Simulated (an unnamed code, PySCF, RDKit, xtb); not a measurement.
# Isomers of TiI3F, a sample narrowed down, part 2 of 2

Which of a sample of isomers of TiI3F is the most stable in the gas at 298.15 K, and what are its properties? The sample is small against all isomers, and the most stable one of this formula need not be in it. One structure proposed beforehand is put among the starts (marked given), to see whether the search confirms or beats it.

xtb, the unnamed code and PySCF; isolated molecules. Earlier steps stand in the parts before.

### 13 Density, orbitals and dipole (PBE0/def2-SVPD)

Input file input.yaml:

```yaml
crystal:
  periodic: [false, false, false]
  atoms:
    - {symbol: F, position_ang: [-0.633684, -0.019645, -0.557183]}
    - {symbol: I, position_ang: [1.133735, -2.698012, -1.969865]}
    - {symbol: I, position_ang: [-1.950301, -0.614412, -3.751785]}
    - {symbol: I, position_ang: [1.611367, 1.291681, -2.909369]}
    - {symbol: Ti, position_ang: [-0.035054, -0.455263, -2.102513]}
basis:
  gaussian: {orbitals: def2-SVPD}
hamiltonian: {xc: {name: PBE0}}
output: {forces: true, orbitals: {seedname: orbitals}}
```

Run with:

```console
dft run input.yaml --threads 2 --pin off --max-ram 5220MiB --events-out events.jsonl --progress --plain --runs-dir runs
```

Log, cut to the lines that bear on the results:

```text
Warning: RAYON_NUM_THREADS=2 ignored (pool sized by the plan → 2); use --threads N
Functional definition: PBE0
  name "PBE0"
[...]
1905 factors; integrals over basis functions are off by at most 5.6e-4 eV
[...]
mean field -50129.55691647 eV, -1842.2272376463 hartree, gradient 4.2e-5 eV, S^2 0.000000; 0 other end points of the search recorded, 0 dependent functions left out
[...]
reference -50129.55698088 eV, -1842.2272400134 hartree; 53, 53 occupied and 109, 109 virtual orbitals, 1905 factors
Total energy: -50129.55698088 eV, -1842.2272400134 hartree
Atom 0 at    -0.633684    -0.019645    -0.557183 Å, force    -0.219905     0.159988     0.567755 eV/Å
Atom 1 at     1.133735    -2.698012    -1.969865 Å, force     0.026206    -0.054684     0.013154 eV/Å
Atom 2 at    -1.950301    -0.614412    -3.751785 Å, force    -0.052776    -0.001301    -0.032505 eV/Å
Atom 3 at     1.611367     1.291681    -2.909369 Å, force     0.038477     0.047524    -0.010999 eV/Å
Atom 4 at    -0.035054    -0.455263    -2.102513 Å, force     0.207999    -0.151527    -0.537406 eV/Å
Dipole moment:     0.052393    -0.038112    -0.135216 e Å
```

Run time: 13 s. Hardware: 2 threads of Arm Neoverse V1, shared host; peak memory 0.66 GiB.

### 14 Electronic excitations (TD-PBE0/def2-SVPD)

An in-house driver calls PySCF's response routines at TD-PBE0/def2-SVPD; it has no typed input.

Log:

```text
coarse grid: 36832 points
cycle   1  E = -1837.7542498395  dE = -9.094e+01  |g| = 5.078e+00  |ddm| = 1.673e+01
cycle   2  E = -1816.1969471546  dE =  2.156e+01  |g| = 9.119e+00  |ddm| = 1.652e+01
cycle   3  E = -1838.7740432549  dE = -2.258e+01  |g| = 3.388e+00  |ddm| = 1.125e+01
cycle   4  E = -1838.0655006399  dE =  7.085e-01  |g| = 4.729e+00  |ddm| = 7.362e+00
cycle   5  E = -1840.8128080031  dE = -2.747e+00  |g| = 2.627e+00  |ddm| = 1.254e+00
cycle   6  E = -1841.5910674417  dE = -7.783e-01  |g| = 1.937e+00  |ddm| = 2.036e+00
cycle   7  E = -1842.1833517426  dE = -5.923e-01  |g| = 4.126e-01  |ddm| = 1.122e+00
cycle   8  E = -1842.2236303889  dE = -4.028e-02  |g| = 1.131e-01  |ddm| = 5.269e-01
cycle   9  E = -1842.2265990305  dE = -2.969e-03  |g| = 3.971e-02  |ddm| = 1.142e-01
cycle  10  E = -1842.2270319701  dE = -4.329e-04  |g| = 7.531e-03  |ddm| = 4.310e-02
cycle  11  E = -1842.2270481184  dE = -1.615e-05  |g| = 1.870e-03  |ddm| = 8.075e-03
cycle  12  E = -1842.2270496770  dE = -1.559e-06  |g| = 4.690e-04  |ddm| = 3.456e-03
final grid: 66992 points
cycle  13  E = -1842.2272132578  dE = -9.390e-08  |g| = 8.331e-04  |ddm| = 2.026e-03
cycle  14  E = -1842.2272120406  dE =  1.217e-06  |g| = 2.251e-03  |ddm| = 2.787e-03
cycle  15  E = -1842.2272132084  dE = -1.168e-06  |g| = 9.780e-04  |ddm| = 2.711e-03
cycle  16  E = -1842.2272134391  dE = -2.307e-07  |g| = 5.780e-05  |ddm| = 8.221e-04
cycle  17  E = -1842.2272134403  dE = -1.170e-09  |g| = 1.420e-05  |ddm| = 8.218e-05
cycle  18  E = -1842.2272134404  dE = -1.737e-10  |g| = 6.738e-06  |ddm| = 4.383e-05
converged SCF energy = -1842.2272134404

Static polarisability (au): isotropic 150.196, principal 107.672 171.457 171.460

Singlet excitations
state   eV       nm        f      main configurations
  1   2.8588    433.7   0.00785   H->L 0.56, H->L+1 0.18, H-2->L 0.09
  2   2.8589    433.7   0.00785   H->L+1 0.56, H->L 0.18, H-1->L 0.09
  3   2.9775    416.4   0.00000   H-1->L+1 0.31, H-2->L 0.31, H-1->L 0.18
  4   3.0637    404.7   0.00027   H-1->L 0.31, H-2->L+1 0.31, H-2->L 0.18
  5   3.1444    394.3   0.03088   H-1->L+1 0.25, H-2->L 0.25, H->L+1 0.20
  6   3.1445    394.3   0.03088   H-2->L+1 0.25, H-1->L 0.25, H->L 0.20
  7   3.4752    356.8   0.00056   H->L+2 0.92
  8   3.4754    356.7   0.00056   H->L+3 0.92

Triplet excitations (Tamm-Dancoff, eV): 2.5462 2.5463 2.8110
```

The roots found:

| excited state | energy (eV) | strength |
| --- | --- | --- |
| 1 | 2.859 | 0.0078 |
| 2 | 2.859 | 0.0078 |
| 3 | 2.978 | 0.0000 |
| 4 | 3.064 | 0.0003 |
| 5 | 3.144 | 0.0309 |
| 6 | 3.144 | 0.0309 |
| 7 | 3.475 | 0.0006 |
| 8 | 3.475 | 0.0006 |

### 15 The cation at the same geometry (PBE0/def2-SVPD)

Edit input.yaml of step 13 so:

```diff
@@ -9,4 +9,9 @@
 basis:
-  gaussian: {orbitals: def2-SVPD}
-hamiltonian: {xc: {name: PBE0}}
-output: {forces: true, orbitals: {seedname: orbitals}}
+  gaussian:
+    orbitals: def2-SVPD
+total_charge: 1
+magnetization:
+  spin_polarized: true
+  initial_magnetization: 1
+hamiltonian:
+  xc: {name: PBE0}
```

Run with:

```console
dft run input.yaml --threads 2 --pin off --max-ram 5220MiB --events-out events.jsonl --progress --plain --runs-dir runs
```

Log:

```text
Warning: RAYON_NUM_THREADS=2 ignored (pool sized by the plan → 2); use --threads N
[... 2 set-up lines as earlier in the session ...]
  parameter a = 0.25
  parameter kappa = 0.804
  parameter beta = 0.06672455060314922
  exchange = (1 - a)*pbe_x(kappa = kappa, mu = beta*pi^2/3) + a*exact_x
  correlation = pbe_c(beta = beta)
1905 factors; integrals over basis functions are off by at most 5.6e-4 eV
mean field evaluation 1: about -50109.3342 eV, gradient 5.1e1 eV
mean field evaluation 2: about -50024.0886 eV, gradient 1.4e2 eV
mean field evaluation 4: about -50095.1716 eV, gradient 8.3e1 eV
mean field evaluation 8: about -50120.0222 eV, gradient 4.4e-1 eV
mean field evaluation 16: about -50120.1115 eV, gradient 1.3e-2 eV
mean field evaluation 32: about -50120.1115 eV, gradient 1.4e-5 eV
mean field -50120.11154434 eV, -1841.8801266226 hartree, gradient 1.4e-5 eV, S^2 0.798557; 6 other end points of the search recorded, 0 dependent functions left out
reference -50120.11161041 eV, -1841.8801290507 hartree; 53, 52 occupied and 109, 110 virtual orbitals, 1905 factors
Total energy: -50120.11161041 eV, -1841.8801290507 hartree
```

It took 40 s on 2 threads of Arm Neoverse V1, shared host; peak memory 1 GiB.

Difference from the parent: 9.45 eV.

### 16 The anion at the same geometry (PBE0/def2-SVPD)

Edit input.yaml of step 15 so:

```diff
@@ -11,3 +11,2 @@
     orbitals: def2-SVPD
-total_charge: 1
 magnetization:
@@ -15,2 +14,5 @@
   initial_magnetization: 1
+scf:
+  lower_state_search: off
+total_charge: -1
 hamiltonian:
```

Run with:

```console
dft run input.yaml --threads 2 --pin off --max-ram 5220MiB --events-out events.jsonl --progress --plain --runs-dir runs
```

Log, cut to the lines that bear on the results:

```text
Warning: RAYON_NUM_THREADS=2 ignored (pool sized by the plan → 2); use --threads N
[... 2 set-up lines as earlier in the session ...]
[...]
1905 factors; integrals over basis functions are off by at most 5.6e-4 eV
[...]
mean field -50132.37978284 eV, -1842.3309760718 hartree, gradient 1.9e-6 eV, S^2 0.754553; 0 other end points of the search recorded, 0 dependent functions left out
reference -50132.37982870 eV, -1842.3309777571 hartree; 54, 53 occupied and 108, 109 virtual orbitals, 1905 factors
Total energy: -50132.37982870 eV, -1842.3309777571 hartree
Checks for a lower state left out: stability, starts, cluster_reference, orbital_swaps, neighbouring_geometries, increment
```

Run time: 21 s. Hardware: 2 threads of Arm Neoverse V1, shared host; peak memory 0.94 GiB.

Parent less the species with the added electron: 2.82 eV.

### 17 The triplet at the same geometry (PBE0/def2-SVPD)

Edit input.yaml of step 16 so:

```diff
@@ -11,9 +11,6 @@
     orbitals: def2-SVPD
+hamiltonian:
+  xc: {name: PBE0}
 magnetization:
   spin_polarized: true
-  initial_magnetization: 1
-scf:
-  lower_state_search: off
-total_charge: -1
-hamiltonian:
-  xc: {name: PBE0}
+  initial_magnetization: 2
```

Run with:

```console
dft run input.yaml --threads 2 --pin off --max-ram 5220MiB --events-out events.jsonl --progress --plain --runs-dir runs
```

Log, cut to the lines that bear on the results:

```text
Warning: RAYON_NUM_THREADS=2 ignored (pool sized by the plan → 2); use --threads N
[... 2 set-up lines as earlier in the session ...]
[...]
1905 factors; integrals over basis functions are off by at most 5.6e-4 eV
[...]
mean field -50127.48166394 eV, -1842.1509735224 hartree, gradient 2.5e-6 eV, S^2 2.008333; 16 other end points of the search recorded, 0 dependent functions left out
reference -50127.48172447 eV, -1842.1509757468 hartree; 54, 52 occupied and 108, 110 virtual orbitals, 1905 factors
Total energy: -50127.48172447 eV, -1842.1509757468 hartree
```

Run time: 5 min. Hardware: 2 threads of Arm Neoverse V1, shared host; peak memory 1.2 GiB.

It lies 2.08 eV above the singlet.

### 18 Outcome

The summary covers parts 1 to 2.

| quantity | value |
| --- | --- |
| lowest structure found | [F][Ti]([I])([I])[I], singlet |
| next finalist | [F][Ti]([I])([I])[I] ‡, triplet, 38.7 kcal/mol higher in G |
| share at equilibrium, among the finalists | 100.0 % |
| funnel | 8 starts, 3 minima at GFN2-xTB, 3 screening runs, 3 relaxed, 2 ranked |
| dipole moment (PBE0/def2-SVPD) | 0.72 D |
| HOMO energy (PBE0/def2-SVPD) | -7.82 eV |
| LUMO energy (PBE0/def2-SVPD) | -3.82 eV |
| HOMO–LUMO gap (PBE0/def2-SVPD) | 4.00 eV |
| lowest excitation (TD-PBE0/def2-SVPD) | 2.86 eV (f = 0.008) |
| lowest triplet excitation, same level, Tamm-Dancoff | 2.55 eV |
| vertical ionisation energy | 9.45 eV |
| vertical electron affinity | 2.82 eV |
| vertical triplet less singlet | +2.08 eV |

**Reading.** `[F][Ti]([I])([I])[I]` comes out lowest. Among the finalists first place is clear (38.7 kcal/mol); structures outside the list aren't covered. r2SCAN-D4/def2-SVP, PBE0-D4/def2-SVP and MP2/def2-SVP already put its bonding pattern lowest among the structures in one piece; HF/def2-SVP favours the triplet [F][Ti]([I])([I])[I]. Spin-orbit coupling, which matters for elements this heavy, is left out. The structure proposed beforehand is the winner. Lowest found is not proven lowest: the search is finite, and each finalist counts with one conformer. Only 1 drawn pattern was tried, so whole families of isomers are missing, and the result ranks this sample alone.

‡ marks the bonded skeleton alone, with all bonds drawn single: no Lewis structure was assigned that passes a check against the bond lengths.
